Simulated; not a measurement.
# Mg16C: the cost of one run

Program: an electronic-structure code. Level of theory: DFT LDA, scalar-relativistic, plane waves, PAW. These are calculated values, not measurements.

5 further runs of the same task are left out: 5 set aside as unsound or not needed.

### Step 1. The structure to begin with

The structure is hexagonal, space group P6_3/mmc (No. 194). The conventional cell has a = 3.147 Å, b = 3.147 Å, c = 5.039 Å, α = 90.00°, β = 90.00°, γ = 120.00°. Mg (site symmetry -6m2) has 12 Mg at 3.11 to 3.15 Å in its first shell of neighbours.

Structure file:

```cif
data_structure
_symmetry_space_group_name_H-M 'P 1'
_symmetry_Int_Tables_number 1
_cell_length_a 3.1466
_cell_length_b 3.1466
_cell_length_c 5.0389
_cell_angle_alpha 90.000
_cell_angle_beta 90.000
_cell_angle_gamma 120.000
_cell_volume 43.21
loop_
_atom_site_label
_atom_site_type_symbol
_atom_site_fract_x
_atom_site_fract_y
_atom_site_fract_z
_atom_site_occupancy
Mg1 Mg 0.33333 0.66667 0.25000 1
Mg2 Mg 0.66667 0.33333 0.75000 1
```

This cell was relaxed beforehand with the same method: volume 21.60 Å³/atom, gap on the mesh none (metal).

### Step 3. The grid

Atoms count from 1 in the order of the input.

C is moved over the surface cell; relaxed at each place: the height of the adsorbate's atoms; substrate rigid; the origin of the map has the adsorbate above Mg13.

First coordinate, position of C17 along the first surface vector, from above Mg13: 6 values from 0.000 to 0.833, periodic. Second coordinate, position of C17 along the second surface vector, from above Mg13: 6 values from 0.000 to 0.833, periodic.

Relaxed at each point: the height of the adsorbate's atoms; substrate rigid. Points are written as (first, second).

The two vectors of the plane (Å): (3.147, 0.000, 0.000); (-1.573, 2.725, 0.000).

(The set-up runs are not shown.)

### Step 4. Point (0/6, 0/6) of the map's two axes

The input, input.yaml:

```yaml
crystal:
  lattice:
    - [6.2932257366, 0.0, 0.0]
    - [-3.1466128683, 5.4500933597, 0.0]
    - [0.0, 0.0, 23.0605952337]
  atoms:
    - { symbol: Mg, position: [0.3333333333, 0.1666666667, 0.1734560604] }
    - { symbol: Mg, position: [0.3333333333, 0.6666666667, 0.1734560604] }
    - { symbol: Mg, position: [0.8333333333, 0.1666666667, 0.1734560604] }
    - { symbol: Mg, position: [0.8333333333, 0.6666666667, 0.1734560604] }
    - { symbol: Mg, position: [0.1666666667, 0.3333333333, 0.2827092823] }
    - { symbol: Mg, position: [0.1666666667, 0.8333333333, 0.2827092823] }
    - { symbol: Mg, position: [0.6666666667, 0.3333333333, 0.2827092823] }
    - { symbol: Mg, position: [0.6666666667, 0.8333333333, 0.2827092823] }
    - { symbol: Mg, position: [0.3333333333, 0.1666666667, 0.3902185413] }
    - { symbol: Mg, position: [0.3333333333, 0.6666666667, 0.3902185413] }
    - { symbol: Mg, position: [0.8333333333, 0.1666666667, 0.3902185413] }
    - { symbol: Mg, position: [0.8333333333, 0.6666666667, 0.3902185413] }
    - { symbol: Mg, position: [0.1666666667, 0.3333333333, 0.5013138263] }
    - { symbol: Mg, position: [0.1666666667, 0.8333333333, 0.5013138263] }
    - { symbol: Mg, position: [0.6666666667, 0.3333333333, 0.5013138263] }
    - { symbol: Mg, position: [0.6666666667, 0.8333333333, 0.5013138263] }
    - { symbol: C, position: [0.1666666667, 0.3333333333, 0.5958473792] }
basis:
  ecutwfc: 420
kpoints:
  mp_grid: { grid: [6, 6, 1] }
hamiltonian:
  xc: lda
scf:
  occupations: { method: gaussian, width: 0.1 }
output:
  forces: true
  eigenvalues: true
relax:
  adjacent_minimum: "off"
  f_tol: 0.025
  max_steps: 16
  constraints:
    - { sites: [0, 1, 2, 3, 4, 5, 6, 7, 8, 9, 10, 11, 12, 13, 14, 15] }
    - { sites: [16], fix: xy }
efield:
  axis: 3
  dipole_correction: true
  ramp_width: 0.04
```

Run with:

```console
> dft run input.yaml --threads 4 --pin off --max-ram 12288MiB --backend cpu --events-out ev --progress --plain --runs-dir out
```

**Question.** How long does this run take on 4 threads of Arm Neoverse V1, shared host, and how much memory does it need?

About 51 s, with a peak of 1.7 GiB.
